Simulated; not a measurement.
# Sb4W3: the cost of one run

Program: an electronic-structure code. Level of theory: DFT PBEsol, scalar-relativistic, plane waves, PAW. These are calculated values, not measurements.

3 further runs of the same task are left out: 3 set aside as unsound or not needed.

## Step 1: The system as given

The structure is cubic, space group Pm-3m (No. 221). The conventional cell has a = 4.180 Å, b = 4.180 Å, c = 4.180 Å, α = 90.00°, β = 90.00°, γ = 90.00°. W (site symmetry 4/mmm) is surrounded by 6 N at 2.09 Å. Around N (site symmetry m-3m) lie 6 W at 2.09 Å. N (site symmetry 4/mmm) is surrounded by 4 W at 2.09 Å.

Structure file:

```
W N
1.0
     4.17987    0.00000    0.00000
     0.00000    4.17987    0.00000
     0.00000    0.00000    4.17987
W N
3 4
Direct
  0.50000 0.50000 0.00000
  0.00000 0.50000 0.50000
  0.50000 0.00000 0.50000
  0.50000 0.50000 0.50000
  0.50000 0.00000 0.00000
  0.00000 0.50000 0.00000
  0.00000 0.00000 0.50000
```

It is the result of an earlier relaxation at this level (volume 10.43 Å³/atom; gap on the mesh: none (metal)).

(A quick probe on a coarse mesh, which set the mesh and smearing, is not shown.)

## Step 3: A loose first relaxation (Sb4W3, the other end member)

input.yaml

```yaml
crystal:
  lattice:
    - [5.1174035133, 0.0, 0.0]
    - [0.0, 5.1174035133, 0.0]
    - [0.0, 0.0, 5.1174035133]
  atoms:
    - { symbol: W, position: [0.5, 0.5, 0.0] }
    - { symbol: W, position: [0.0, 0.5, 0.5] }
    - { symbol: W, position: [0.5, 0.0, 0.5] }
    - { symbol: Sb, position: [0.5, 0.5, 0.5] }
    - { symbol: Sb, position: [0.5, 0.0, 0.0] }
    - { symbol: Sb, position: [0.0, 0.5, 0.0] }
    - { symbol: Sb, position: [0.0, 0.0, 0.5] }
basis:
  ecutwfc: 420
kpoints:
  mp_grid: { grid: [4, 4, 4] }
hamiltonian:
  xc: pbesol
scf:
  occupations: { method: gaussian, width: 0.1 }
output:
  forces: true
  stress: true
  eigenvalues: true
relax:
  adjacent_minimum: "off"
  f_tol: 0.05
  max_steps: 60
  cell: { stress_tol: 0.5 }
```

Launch:

```sh
dft run input.yaml --threads 2 --pin off --max-ram 5120MiB --backend cpu --events-out ev --progress --plain --runs-dir out
```

What time and memory should one allow on 2 threads of Intel Xeon Platinum 8259CL at 2.50GHz (Skylake/Cascade Lake), shared host?

About 19 s, with a peak of 0.55 GiB.
